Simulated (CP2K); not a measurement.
**C3H2F4 (SMILES F/C=C/C(F)(F)F): revPBE-D3(BJ)/TZV2P-MOLOPT-PBE-GTH (core potential)**

What is the energy change on altering one bond length of C3H2F4 at revPBE-D3(BJ)/TZV2P-MOLOPT-PBE-GTH (core potential)? 

The results are computed with CP2K 2026.2.

1 further run of the same task is left out (set aside as unsound or not needed).

## 1. Starting point

The species is C3H2F4 (9 atoms), meant as a singlet with charge 0. SMILES: `F/C=C/C(F)(F)F`. The coordinates come from a PBE0-D4/def2-TZVP relaxation.

Bond lengths: F1–C2 1.325 Å, C2–C3 1.319 Å, C3–C4 1.485 Å, C4–F5 1.341 Å, C4–F6 1.341 Å, C4–F7 1.339 Å, C2–H8 1.083 Å, C3–H9 1.082 Å. Some angles: F1–C2–C3 121.5°, C2–C3–C4 121.6°, C3–C4–F5 111.3°, C3–C4–F6 111.3°, C3–C4–F7 112.7°, F5–C4–F6 106.6°, F5–C4–F7 107.3°, F6–C4–F7 107.3°, F1–C2–H8 113.1°, C3–C2–H8 125.3°.

## 2. The energy at revPBE-D3(BJ)/TZV2P-MOLOPT-PBE-GTH (core potential)

run.inp

```
&FORCE_EVAL
 METHOD QS
 &DFT
  BASIS_SET_FILE_NAME BASIS_MOLOPT_UZH
  POTENTIAL_FILE_NAME POTENTIAL_UZH
  CHARGE 0
  MULTIPLICITY 1
  &QS
   METHOD GPW
   EPS_DEFAULT 1.0E-10
  &END
  &MGRID
   CUTOFF 400
   REL_CUTOFF 50
   NGRIDS 4
  &END
  &POISSON
   PERIODIC NONE
   POISSON_SOLVER MULTIPOLE
  &END
  &SCF
   SCF_GUESS ATOMIC
   EPS_SCF 1.0E-06
   MAX_SCF 50
   &OT ON
    MINIMIZER DIIS
    PRECONDITIONER FULL_ALL
   &END
   &OUTER_SCF
    EPS_SCF 1.0E-06
    MAX_SCF 8
   &END
  &END
  &XC
   &XC_FUNCTIONAL
    &PBE
     PARAMETRIZATION REVPBE
    &END
   &END
   &VDW_POTENTIAL
    POTENTIAL_TYPE PAIR_POTENTIAL
    &PAIR_POTENTIAL
     TYPE DFTD3(BJ)
     PARAMETER_FILE_NAME dftd3.dat
     REFERENCE_FUNCTIONAL revPBE
     R_CUTOFF 15
    &END
   &END
  &END
  &PRINT
   &MOMENTS
    PERIODIC F
    REFERENCE COM
    MAX_MOMENT 1
   &END
   &MO_CUBES
    NLUMO 3
    NHOMO -1
    WRITE_CUBE F
   &END
   &HIRSHFELD OFF
   &END
  &END
 &END
 &SUBSYS
  &CELL
   ABC [angstrom] 9.7 11.2 10
   PERIODIC NONE
  &END
  &COORD
   UNIT bohr
   F      1.1154864    -3.8906437     2.6818048
   C      1.0441115    -2.1859974     0.8479768
   C     -0.4636632    -0.2055455     0.9668406
   C     -0.5461309     1.7062715    -1.0862713
   F     -2.8710420     1.8902364    -2.0773381
   F      0.0582414     4.0100555    -0.2211169
   F      1.0412391     1.1732365    -2.9825547
   H      2.3250056    -2.6080299    -0.6922445
   H     -1.7032857     0.1104167     2.5628844
  &END
  &TOPOLOGY
   &CENTER_COORDINATES
   &END
  &END
  &KIND F
   BASIS_SET TZV2P-MOLOPT-PBE-GTH-q7
   POTENTIAL GTH-PBE-q7
  &END
  &KIND C
   BASIS_SET TZV2P-MOLOPT-PBE-GTH-q4
   POTENTIAL GTH-PBE-q4
  &END
  &KIND H
   BASIS_SET TZV2P-MOLOPT-PBE-GTH-q1
   POTENTIAL GTH-PBE-q1
  &END
 &END
&END
&GLOBAL
 PROJECT_NAME run
 RUN_TYPE ENERGY
 PRINT_LEVEL MEDIUM
&END
```

Command:

```bash
$ OMP_NUM_THREADS=1 cp2k.psmp -i run.inp > run.out 2>&1
```

What it wrote:

```text
CP2K| version string:                                       CP2K version 2026.2
[...]
 GLOBAL| Method name                                                        CP2K
[...]
 GLOBAL| Run type                                                         ENERGY
[...]
 DFT| Spin restricted Kohn-Sham (RKS) calculation                            RKS
 DFT| Multiplicity                                                             1
[...]
 DFT| Charge                                                                   0
[...]
 FUNCTIONAL| PBE:
[...]
 QS| Method:                                                                 GPW
[...]
 QS| Density cutoff [a.u.]:                                                200.0
[...]
 QS| Relative density cutoff [a.u.]:                                        25.0
[...]
                             - Atoms:                                          9
[...]
                             - Spherical basis functions:                    231
[...]
 Number of electrons:                                                         42
[...]
     1 OT DIIS     0.15E+00    1.0     0.10345463      -111.9303411746 -1.12E+02
[...]
    40 OT DIIS     0.15E+00    1.1     0.00000084      -115.3267781511 -5.13E-10
  *** SCF run converged in    40 steps ***
[...]
  Overlap energy of the core charge distribution:               0.00000206640275
  Self energy of the core charge distribution:               -300.22087329933623
  Core Hamiltonian energy:                                     86.26316460705034
  Hartree energy:                                             123.37834219061511
  Exchange-correlation energy:                                -24.73263792853771
  Dispersion energy:                                           -0.01477578730560
  Total energy:                                              -115.32677815111133
[...]
                     Mulliken Population Analysis
 #  Atom  Element  Kind  Atomic population                           Net charge
       1     F        1          7.258132                             -0.258132
       2     C        2          3.727436                              0.272564
       3     C        2          3.924455                              0.075545
       4     C        2          3.239189                              0.760811
       5     F        1          7.271350                             -0.271350
       6     F        1          7.271124                             -0.271124
       7     F        1          7.273364                             -0.273364
       8     H        3          0.996396                              0.003604
       9     H        3          1.038552                             -0.038552
 # Total charge                             42.000000                  0.000000
[...]
  Dipole moment [Debye]
    X=  0.3238255E+00 Y= -0.9389947E+00 Z=  0.5624102E+00  Total=      1.1414373
[...]
 HOMO - LUMO gap [eV] :    5.555894
 ENERGY| Total FORCE_EVAL ( QS ) energy [hartree]           -115.326778151111327
[...]
```

Run time: 46 s. Hardware: 1 thread of Arm Neoverse V2, shared host; peak memory 0.84 GiB.

## 3. The distorted shape

mol.inp

```
&GLOBAL
  PROJECT mol
  RUN_TYPE ENERGY
  PRINT_LEVEL MEDIUM
&END GLOBAL
&FORCE_EVAL
  METHOD Quickstep
  &DFT
    BASIS_SET_FILE_NAME BASIS_MOLOPT_UZH
    POTENTIAL_FILE_NAME POTENTIAL_UZH
    CHARGE 0
    MULTIPLICITY 1
    &QS
      METHOD GPW
      EPS_DEFAULT 1.0E-10
    &END QS
    &MGRID
      CUTOFF 400
      REL_CUTOFF 50
      NGRIDS 4
    &END MGRID
    &POISSON
      PERIODIC NONE
      POISSON_SOLVER MULTIPOLE
    &END POISSON
    &SCF
      SCF_GUESS ATOMIC
      EPS_SCF 1.0E-06
      MAX_SCF 30
      &OT ON
        MINIMIZER DIIS
        PRECONDITIONER FULL_SINGLE_INVERSE
      &END OT
      &OUTER_SCF
        EPS_SCF 1.0E-06
        MAX_SCF 5
      &END OUTER_SCF
    &END SCF
    &XC
      &XC_FUNCTIONAL
        &PBE
          PARAMETRIZATION REVPBE
        &END PBE
      &END XC_FUNCTIONAL
      &VDW_POTENTIAL
        POTENTIAL_TYPE PAIR_POTENTIAL
        &PAIR_POTENTIAL
          TYPE DFTD3(BJ)
          PARAMETER_FILE_NAME dftd3.dat
          REFERENCE_FUNCTIONAL revPBE
          R_CUTOFF 15
        &END PAIR_POTENTIAL
      &END VDW_POTENTIAL
    &END XC
    &PRINT
      &MOMENTS
        PERIODIC F
        REFERENCE COM
        MAX_MOMENT 1
      &END MOMENTS
      &MO_CUBES
        NLUMO 3
        NHOMO -1
        WRITE_CUBE F
      &END MO_CUBES
      &HIRSHFELD OFF
      &END HIRSHFELD
    &END PRINT
  &END DFT
  &SUBSYS
    &CELL
      ABC [angstrom] 10.1 11.2 10
      PERIODIC NONE
    &END CELL
    &COORD
      F      0.251385    -1.947177     1.826669
      C      0.213615    -1.045117     0.856249
      C     -0.584265     0.002893     0.919149
      C     -0.627905     1.014583    -0.167311
      F     -1.858195     1.111933    -0.691761
      F     -0.308085     2.233693     0.290509
      F      0.212095     0.732513    -1.170781
      H      1.230340    -1.380110    -0.366320
      H     -1.240245     0.170093     1.763739
    &END COORD
    &TOPOLOGY
      &CENTER_COORDINATES
      &END CENTER_COORDINATES
    &END TOPOLOGY
    &KIND F
      BASIS_SET TZV2P-MOLOPT-PBE-GTH-q7
      POTENTIAL GTH-PBE-q7
    &END KIND
    &KIND C
      BASIS_SET TZV2P-MOLOPT-PBE-GTH-q4
      POTENTIAL GTH-PBE-q4
    &END KIND
    &KIND H
      BASIS_SET TZV2P-MOLOPT-PBE-GTH-q1
      POTENTIAL GTH-PBE-q1
    &END KIND
  &END SUBSYS
&END FORCE_EVAL
```

Command:

```bash
$ OMP_NUM_THREADS=1 cp2k.psmp -i mol.inp > mol.out 2>&1
```

What it wrote:

```text
CP2K| version string:                                       CP2K version 2026.2
[...]
 GLOBAL| Method name                                                        CP2K
[...]
 GLOBAL| Run type                                                         ENERGY
[...]
 DFT| Spin restricted Kohn-Sham (RKS) calculation                            RKS
 DFT| Multiplicity                                                             1
[...]
 DFT| Charge                                                                   0
[...]
 FUNCTIONAL| PBE:
[...]
 QS| Method:                                                                 GPW
[...]
 QS| Density cutoff [a.u.]:                                                200.0
[...]
 QS| Relative density cutoff [a.u.]:                                        25.0
[...]
                             - Atoms:                                          9
[...]
                             - Spherical basis functions:                    231
[...]
 Number of electrons:                                                         42
[...]
     1 OT DIIS     0.80E-01    1.2     0.09229993      -111.8594604423 -1.12E+02
[...]
     4 OT DIIS     0.80E-01    1.2     0.00000061      -115.2530318150 -9.66E-10
  *** SCF run converged in     4 steps ***
[...]
  Overlap energy of the core charge distribution:               0.00000168186584
  Self energy of the core charge distribution:               -300.22087329933623
  Core Hamiltonian energy:                                     85.92122621822827
  Hartree energy:                                             123.65878193836292
  Exchange-correlation energy:                                -24.59653462459609
  Dispersion energy:                                           -0.01563372953691
  Total energy:                                              -115.25303181501218
[...]
                     Mulliken Population Analysis
 #  Atom  Element  Kind  Atomic population                           Net charge
       1     F        1          7.245901                             -0.245901
       2     C        2          3.765077                              0.234923
       3     C        2          3.997758                              0.002242
       4     C        2          3.229906                              0.770094
       5     F        1          7.272037                             -0.272037
       6     F        1          7.271735                             -0.271735
       7     F        1          7.256998                             -0.256998
       8     H        3          0.918262                              0.081738
       9     H        3          1.042326                             -0.042326
 # Total charge                             42.000000                  0.000000
[...]
  Dipole moment [Debye]
    X=  0.2114047E+00 Y= -0.9372229E+00 Z=  0.7386803E+00  Total=      1.2119106
[...]
 HOMO - LUMO gap [eV] :    5.178354
 ENERGY| Total FORCE_EVAL ( QS ) energy [hartree]           -115.253031815012179
[...]
```

It took 45 s on 1 thread of Arm Neoverse V2, shared host; peak memory 0.89 GiB.

## 4. What came out

Level: revPBE-D3(BJ)/TZV2P-MOLOPT-PBE-GTH (core potential).

| quantity | value |
| --- | --- |
| first shape: total energy | -115.32678 Eh |
| first shape: dipole moment | 1.14 D |
| first shape: HOMO energy | -7.20 eV |
| first shape: LUMO energy | -1.64 eV |
| first shape: HOMO–LUMO gap | 5.56 eV |
| first shape: dispersion energy | -38.79 kJ/mol |
| distorted shape: total energy | -115.25303 Eh |
| distorted shape: dipole moment | 1.21 D |
| distorted shape: HOMO energy | -7.27 eV |
| distorted shape: LUMO energy | -2.09 eV |
| distorted shape: HOMO–LUMO gap | 5.18 eV |
| distorted shape: dispersion energy | -41.05 kJ/mol |
| energy change with the C2–H8 bond stretched from 1.083 to 1.625 Å | 2.007 eV |

In words: With the C2–H8 bond stretched from 1.083 to 1.625 Å the energy rises by 2.01 eV (194 kJ/mol). The first shape isn't relaxed at this level, so the change isn't measured from a minimum.
